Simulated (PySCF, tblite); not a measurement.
# C₅H₈GeOS: geometry, infrared bands and NMR shifts

What infrared bands and NMR shifts should C₅H₈GeOS (`O=C[C@H](S)C#C[CH2][GeH3]`) show?

Programs: tblite 0.8.0 and PySCF 2.14.0, with density-fitted response routines of our own. Each step states its level of theory. These are calculated values for one molecule in the gas phase, unless marked as measured. Atoms count from 0, in the outputs and in this text.

**1. The molecule as given**

16 atoms, charge 0, multiplicity 1; geometry from: force field or distance geometry start.

Bonds of the start (Å): O0–C1 1.22, C1–C2 1.49, C2–S3 1.82, C2–C4 1.46, C4–C5 1.21, C5–C6 1.47, C6–Ge7 1.93, C1–H8 1.09, C2–H9 1.13, S3–H10 1.41, C6–H11 1.13, C6–H12 1.11, Ge7–H13 1.56, Ge7–H14 1.53, Ge7–H15 1.55.

**2. Optimising the geometry with GFN2-xTB**

What the job is given:

```
{"job": {"kind": "relax", "xc": "GFN2-xTB", "basis": "xTB"}, "charge": 0, "multiplicity": 1}
O     -2.840600    -2.217800    -0.309500
C     -2.710400    -1.099000     0.153700
C     -1.872300    -0.139000    -0.609600
S     -1.266900    -0.936300    -2.133800
C     -0.714400     0.328400     0.151900
C      0.238000     0.719000     0.786300
C      1.403700     1.200700     1.540000
Ge     2.949500     0.200200     0.970900
H     -3.141600    -0.800800     1.111600
H     -2.578500     0.702100    -0.862300
H     -2.422100    -1.274200    -2.866000
H      1.247500     1.076100     2.650000
H      1.503500     2.284600     1.328900
H      3.482400    -0.549800     2.225000
H      2.689500    -0.738600    -0.207800
H      4.025200     1.253400     0.594400
```

The run is started by

```console
OMP_NUM_THREADS=1 python probes_run.py task.json out
```

This one command runs all jobs of the session in turn.

Output:

```text
step      E/eV     max force
  0    -650.09537    2.622
  1    -650.26125    3.023
  2    -650.37561    1.083
  3    -650.41107    1.568
  4    -650.47515    0.897
  5    -650.50841    0.577
  6    -650.53987    0.359
  7    -650.54988    0.305
  8    -650.56618    0.229
  9    -650.57094    0.171
 10    -650.57519    0.142
 11    -650.57779    0.123
 12    -650.57961    0.091
 13    -650.58064    0.077
 14    -650.58150    0.079
 15    -650.58234    0.081
 16    -650.58332    0.080
 17    -650.58459    0.102
 18    -650.58640    0.131
 19    -650.58887    0.159
 20    -650.59171    0.157
 21    -650.59472    0.193
 22    -650.59839    0.207
 23    -650.60303    0.209
 24    -650.60915    0.279
 25    -650.61566    0.246
 26    -650.61722    0.318
 27    -650.62162    0.510
 28    -650.62878    0.155
 29    -650.63201    0.147
 30    -650.63807    0.474
 31    -650.64390    0.121
 32    -650.64666    0.109
 33    -650.64991    0.215
 34    -650.65253    0.116
 35    -650.65391    0.092
 36    -650.65599    0.074
 37    -650.65665    0.067
 38    -650.65767    0.082
 39    -650.65834    0.080
 40    -650.65908    0.060
 41    -650.65966    0.050
 42    -650.66014    0.056
 43    -650.66049    0.053
 44    -650.66083    0.049
 45    -650.66121    0.061
 46    -650.66168    0.075
 47    -650.66222    0.072
 48    -650.66274    0.053
 49    -650.66315    0.053
 50    -650.66350    0.042
 51    -650.66384    0.055
 52    -650.66427    0.068
 53    -650.66487    0.069
 54    -650.66557    0.070
 55    -650.66623    0.073
 56    -650.66680    0.066
 57    -650.66738    0.064
 58    -650.66813    0.075
 59    -650.66899    0.067
 60    -650.66973    0.059
 61    -650.67021    0.095
 62    -650.67095    0.092
 63    -650.67182    0.082
 64    -650.67399    0.171
 65    -650.67507    0.056
 66    -650.67606    0.108
 67    -650.67672    0.099
 68    -650.67770    0.066
 69    -650.67927    0.154
 70    -650.67833    0.388
 71    -650.67994    0.027
 72    -650.68006    0.027
 73    -650.68024    0.036
 74    -650.68051    0.042
 75    -650.68071    0.040
 76    -650.68098    0.044
 77    -650.68140    0.063
 78    -650.68214    0.105
 79    -650.68311    0.081
 80    -650.68394    0.134
 81    -650.68461    0.073
 82    -650.68539    0.101
 83    -650.68633    0.118
 84    -650.68745    0.127
 85    -650.68873    0.086
 86    -650.68956    0.074
 87    -650.69038    0.077
 88    -650.69142    0.121
 89    -650.69256    0.085
 90    -650.69374    0.073
 91    -650.69426    0.071
 92    -650.69478    0.091
 93    -650.69545    0.169
 94    -650.69653    0.200
 95    -650.69767    0.209
 96    -650.69875    0.142
 97    -650.69973    0.117
 98    -650.70068    0.096
 99    -650.69788    0.452
100    -650.70163    0.095
101    -650.70195    0.068
102    -650.70239    0.084
103    -650.70260    0.040
104    -650.70303    0.082
105    -650.70364    0.075
106    -650.70401    0.178
107    -650.70457    0.098
108    -650.70501    0.059
109    -650.70565    0.083
110    -650.70631    0.244
111    -650.70712    0.148
112    -650.70782    0.059
113    -650.70849    0.096
114    -650.70935    0.085
115    -650.70995    0.061
116    -650.71092    0.085
117    -650.71198    0.112
118    -650.71305    0.143
119    -650.71396    0.111
120    -650.71473    0.090
121    -650.71521    0.067
122    -650.71564    0.062
123    -650.71617    0.068
124    -650.71698    0.090
125    -650.71822    0.096
126    -650.71981    0.125
127    -650.72109    0.116
128    -650.72201    0.123
129    -650.72279    0.115
130    -650.72329    0.059
131    -650.72386    0.088
132    -650.72431    0.069
133    -650.72552    0.064
134    -650.72653    0.079
135    -650.72748    0.120
136    -650.72808    0.170
137    -650.72855    0.044
138    -650.72875    0.044
139    -650.72887    0.037
140    -650.72907    0.034
141    -650.72938    0.036
142    -650.72968    0.032
143    -650.72989    0.028
144    -650.72999    0.019
145    -650.73008    0.023
146    -650.73017    0.018
147    -650.73030    0.023
148    -650.73043    0.034
149    -650.73057    0.039
150    -650.73077    0.037
151    -650.73108    0.042
152    -650.73152    0.048
153    -650.73204    0.061
154    -650.73249    0.078
155    -650.73284    0.073
156    -650.73309    0.057
157    -650.73321    0.044
158    -650.73331    0.025
159    -650.73346    0.028
160    -650.73361    0.027
161    -650.73382    0.034
162    -650.73398    0.028
163    -650.73409    0.025
164    -650.73416    0.017
165    -650.73421    0.016
166    -650.73429    0.022
167    -650.73440    0.025
168    -650.73453    0.025
169    -650.73463    0.018
170    -650.73468    0.012
171    -650.73472    0.012
172    -650.73475    0.011
173    -650.73478    0.011
174    -650.73479    0.009
```

Relaxation path: (not every step is listed)

| step | energy from step 0 (eV) | largest force (eV/Å) |
| --- | --- | --- |
| 0 | 0.0000 | 2.6219 |
| 1 | -0.1659 | 3.0229 |
| 2 | -0.2802 | 1.0831 |
| 3 | -0.3157 | 1.5681 |
| 4 | -0.3798 | 0.8968 |
| 5 | -0.4130 | 0.5770 |
| 6 | -0.4445 | 0.3594 |
| 7 | -0.4545 | 0.3048 |
| 8 | -0.4708 | 0.2286 |
| 24 | -0.5138 | 0.2793 |
| 40 | -0.5637 | 0.0595 |
| 56 | -0.5714 | 0.0659 |
| 72 | -0.5847 | 0.0275 |
| 88 | -0.5960 | 0.1214 |
| 104 | -0.6077 | 0.0819 |
| 120 | -0.6194 | 0.0897 |
| 136 | -0.6327 | 0.1697 |
| 152 | -0.6362 | 0.0484 |
| 168 | -0.6392 | 0.0249 |
| 169 | -0.6393 | 0.0180 |
| 170 | -0.6393 | 0.0121 |
| 171 | -0.6394 | 0.0123 |
| 172 | -0.6394 | 0.0110 |
| 173 | -0.6394 | 0.0108 |
| 174 | -0.6394 | 0.0091 |

Distances of close pairs at the start and the end, largest changes first:

| bond | before (Å) | after (Å) | change (Å) |
| --- | --- | --- | --- |
| S3–H10 | 1.409 | 1.333 | -0.076 |
| Ge7–H13 | 1.555 | 1.493 | -0.063 |
| C6–Ge7 | 1.927 | 1.988 | +0.060 |
| Ge7–H15 | 1.552 | 1.497 | -0.055 |
| Ge7–H14 | 1.529 | 1.491 | -0.038 |
| C6–H11 | 1.128 | 1.093 | -0.035 |
| C2–H9 | 1.127 | 1.094 | -0.033 |
| C5–C6 | 1.469 | 1.439 | -0.031 |

The next job starts from the end point, and lists it.

**3. Harmonic vibrations with GFN2-xTB**

What the job is given:

```
{"job": {"kind": "ir", "xc": "GFN2-xTB", "basis": "xTB"}, "charge": 0, "multiplicity": 1}
O     -2.566338    -2.272407    -0.038339
C     -2.616172    -1.101024     0.196224
C     -2.000777    -0.010959    -0.648657
S     -1.469137    -0.644387    -2.296881
C     -0.871013     0.487599     0.109711
C      0.117760     0.838856     0.694025
C      1.304526     1.275686     1.379926
Ge     2.864771     0.150569     0.880020
H     -3.083449    -0.703649     1.116130
H     -2.723108     0.789619    -0.833577
H     -1.442501    -1.914171    -1.893655
H      1.144950     1.215408     2.459715
H      1.510265     2.318949     1.127143
H      2.633215    -1.269822     1.276728
H      3.103222     0.196822    -0.591164
H      4.086186     0.651855     1.586206
```

Output:

```text
mode    cm-1     km/mol
  1       7.3      0.07
  2      37.7      0.42
  3      56.7      0.25
  4      99.7      0.73
  5     116.0      0.91
  6     173.7     11.79
  7     207.3     27.60
  8     217.6     17.05
  9     262.2      9.62
 10     297.9      7.13
 11     371.2      2.96
 12     400.2     21.89
 13     445.5     26.36
 14     478.7     40.05
 15     586.3     21.15
 16     613.8     49.37
 17     687.4      2.95
 18     749.1    132.75
 19     765.1    399.30
 20     798.9     30.23
 21     850.4     73.73
 22     858.9    107.66
 23     880.6     22.38
 24     902.4      1.71
 25     978.9     21.60
 26    1091.9      8.60
 27    1137.6      6.06
 28    1156.3     15.66
 29    1163.0     16.08
 30    1225.5     66.01
 31    1347.5     38.59
 32    1405.3      2.30
 33    1785.8    281.83
 34    1992.4    159.48
 35    2079.7    448.35
 36    2101.5    417.81
 37    2375.8     58.37
 38    2416.3     44.65
 39    2786.0    100.63
 40    2928.3     10.43
 41    2929.0     18.64
 42    2941.0     25.03
```

Which atoms move in the most intense modes:

| cm⁻¹ | km/mol | atoms |
| --- | --- | --- |
| 749 | 132.8 | C6 26 %, H11 25 %, H12 25 % |
| 765 | 399.3 | H15 32 %, H13 31 %, H14 30 % |
| 859 | 107.7 | H13 42 %, H14 41 %, H15 12 % |
| 1786 | 281.8 | C1 59 %, O0 40 % |
| 1992 | 159.5 | H15 57 %, H13 24 %, H14 19 % |
| 2080 | 448.4 | H13 45 %, H15 40 %, H14 13 % |
| 2102 | 417.8 | H14 68 %, H13 29 % |
| 2786 | 100.6 | H8 94 % |

**4. Shielding tensors: PBE0/pcSseg-1**

Settings changed since step 3:

```diff
@@ -1,2 +1,2 @@
-{"job": {"kind": "ir", "xc": "GFN2-xTB", "basis": "xTB"}, "charge": 0, "multiplicity": 1}
+{"job": {"kind": "nmr", "xc": "PBE0", "basis": "pcSseg-1"}, "charge": 0, "multiplicity": 1}
 O     -2.566338    -2.272407    -0.038339
```

Level: GIAO PBE0/pcSseg-1 NMR shielding, non-relativistic, gas phase.

Output:

```text
coarse grid: 64592 points
cycle   1  E = -2744.5192701005  dE =  4.779e-01  |g| = 1.140e+00  |ddm| = 4.331e+00
cycle   2  E = -2744.1040900670  dE =  4.152e-01  |g| = 1.831e+00  |ddm| = 2.172e+00
cycle   3  E = -2744.6504499103  dE = -5.464e-01  |g| = 4.291e-01  |ddm| = 1.695e+00
cycle   4  E = -2744.6826408278  dE = -3.219e-02  |g| = 1.064e-01  |ddm| = 3.778e-01
cycle   5  E = -2744.6836377555  dE = -9.969e-04  |g| = 6.549e-02  |ddm| = 1.307e-01
cycle   6  E = -2744.6846383054  dE = -1.001e-03  |g| = 1.059e-02  |ddm| = 5.515e-02
cycle   7  E = -2744.6846618225  dE = -2.352e-05  |g| = 2.408e-03  |ddm| = 1.131e-02
cycle   8  E = -2744.6846629699  dE = -1.147e-06  |g| = 6.103e-04  |ddm| = 3.028e-03
final grid: 135008 points
cycle   9  E = -2744.6846758518  dE =  1.317e-07  |g| = 1.108e-03  |ddm| = 4.012e-03
cycle  10  E = -2744.6846750834  dE =  7.684e-07  |g| = 2.325e-03  |ddm| = 2.268e-03
cycle  11  E = -2744.6846760788  dE = -9.954e-07  |g| = 1.500e-04  |ddm| = 1.572e-03
cycle  12  E = -2744.6846760835  dE = -4.695e-09  |g| = 4.364e-05  |ddm| = 1.565e-04
cycle  13  E = -2744.6846760840  dE = -4.520e-10  |g| = 8.414e-06  |ddm| = 4.137e-05
converged SCF energy = -2744.6846760840

GIAO shielding tensors (ppm)
atom      isotropic    diamagn.    paramagn.     s11        s22        s33       span
  0 O     -307.804     398.370    -706.174   -867.016   -430.784    374.389   1241.406
  1 C       -4.938     249.737    -254.675   -102.906    -10.335     98.426    201.332
  2 C      141.194     251.449    -110.255    121.813    135.118    166.651     44.838
  3 S      587.160    1056.742    -469.583    324.803    612.496    824.180    499.377
  4 C      108.459     272.383    -163.924     15.648     36.163    273.567    257.920
  5 C       89.511     264.497    -174.986     10.847     13.277    244.409    233.563
  6 C      186.291     255.830     -69.539    177.737    178.469    202.667     24.930
  7 Ge    1556.215    2755.287   -1199.072   1483.335   1514.547   1670.764    187.429
  8 H       22.122      27.999      -5.877     20.192     20.637     25.538      5.345
  9 H       27.367      30.152      -2.785     20.726     27.632     33.742     13.016
 10 H       27.243      31.170      -3.926     20.814     25.731     35.185     14.371
 11 H       29.744      30.059      -0.315     23.717     28.313     37.201     13.483
 12 H       29.630      29.933      -0.303     23.666     28.240     36.983     13.317
 13 H       28.102      29.481      -1.379     21.651     23.593     39.062     17.410
 14 H       27.968      29.230      -1.261     21.443     23.623     38.840     17.396
 15 H       28.031      28.394      -0.363     21.177     22.397     40.518     19.341
```

Run time: 45 s. Hardware: 1 thread of Arm Neoverse V1, shared host; peak memory 1 GiB.

Shifts follow as δ = σ(reference) − σ, with reference shieldings (ppm) from runs at the same level and on the same kind of geometry: ¹H TMS 31.72, ¹³C TMS 186.9, ¹⁷O H2O 336.1, ³³S CS2 504, ⁷³Ge GeMe4 1331. The references are single molecules in the gas phase, so shifts against H2O, NH3, PH3, H3PO4 or CFCl3 are not on the usual liquid scales and can be off by tens of ppm. Atoms listed in one row are averaged.

| atoms | environment | σ (ppm) | δ (ppm) |
| --- | --- | --- | --- |
| C1 | aldehyde carbonyl carbon | -4.9 | 191.9 |
| C5 | alkyne carbon | 89.5 | 97.4 |
| C4 | alkyne carbon | 108.5 | 78.5 |
| C2 | sp3 CH bonded to S, α to a carbonyl | 141.2 | 45.7 |
| C6 | propargylic sp3 CH2 bonded to Ge | 186.3 | 0.6 |
| H8 | hydrogen on an aldehyde carbonyl carbon | 22.12 | 9.59 |
| H10 | hydrogen on a thiol sulfur | 27.24 | 4.47 |
| H9 | hydrogen on an sp3 CH bonded to S, α to a carbonyl | 27.37 | 4.35 |
| H13, H14, H15 | hydrogen on a germanium bonded to C | 28.03 | 3.68 |
| H12 | hydrogen on a propargylic sp3 CH2 bonded to Ge | 29.63 | 2.09 |
| H11 | hydrogen on a propargylic sp3 CH2 bonded to Ge | 29.74 | 1.97 |
| O0 | aldehyde oxygen | -307.8 | 643.9 |
| S3 | thiol sulfur | 587 | -83 |
| Ge7 | germanium bonded to C, 3 H | 1556 | -225 |

Charges from the same density, by scheme (e):

| atoms | Mulliken | IAO | Hirshfeld | ESP fit |
| --- | --- | --- | --- | --- |
| O0 | -0.34 | -0.36 | -0.19 | -0.38 |
| C1 | 0.31 | 0.28 | 0.14 | 0.33 |
| C2 | -0.45 | -0.25 | -0.03 | -0.14 |
| S3 | -0.07 | -0.07 | -0.06 | -0.27 |
| C4 | 0.01 | -0.10 | -0.08 | -0.02 |
| C5 | -0.05 | -0.03 | -0.04 | -0.14 |
| C6 | -0.48 | -0.51 | -0.13 | -0.22 |
| Ge7 | 0.26 | 0.51 | 0.32 | 0.42 |

Mayer bond orders: O0–C1 2.02, C1–C2 0.93, C2–S3 1.07, C2–C4 0.92, C4–C5 2.60, C5–C6 1.10, C6–Ge7 0.90.

**5. Results**

```
                                                              quantity                                   value
                             strongest single infrared mode (GFN2-xTB)                   2080 cm⁻¹, 448 km/mol
                                          zero-point energy (GFN2-xTB)                           63.9 kcal/mol
                                ¹³C shifts against TMS (PBE0/pcSseg-1)        191.9, 97.4, 78.5, 45.7, 0.6 ppm
¹H shifts against TMS (PBE0/pcSseg-1, means over atoms taken as alike)  9.59, 4.47, 4.35, 3.68, 2.09, 1.97 ppm
                                ¹⁷O shifts against H2O (PBE0/pcSseg-1)                               643.9 ppm
                                ³³S shifts against CS2 (PBE0/pcSseg-1)                                 -83 ppm
                             ⁷³Ge shifts against GeMe4 (PBE0/pcSseg-1)                                -225 ppm
```

What this shows: Relaxing lowered the energy by 0.639 eV in 174 steps; the close pair that moved most is S3–H10, from 1.409 to 1.333 Å. All 42 modes are real, so the xTB geometry is a minimum. The strongest single mode, at 2080 cm⁻¹, moves mainly H13 and H15. GFN2-xTB is a fitted tight-binding method: band positions and strengths are rough. Its intensities can rank the bands wrongly. The most deshielded carbon is C1 (aldehyde carbonyl carbon), at 191.9 ppm: low-lying n→π* states of the double bond to the heteroatom give a large paramagnetic term (-255 ppm). H8 (hydrogen on an aldehyde carbonyl carbon) lies farthest downfield among hydrogen, at 9.59 ppm; the formyl region, downfield of aromatic protons. At PBE0/pcSseg-1: Shielding is most anisotropic at O0 (span 1241 ppm, paramagnetic term -706 ppm). Spin-orbit coupling is left out, which matters for shieldings and couplings at and beside the heavy atoms.
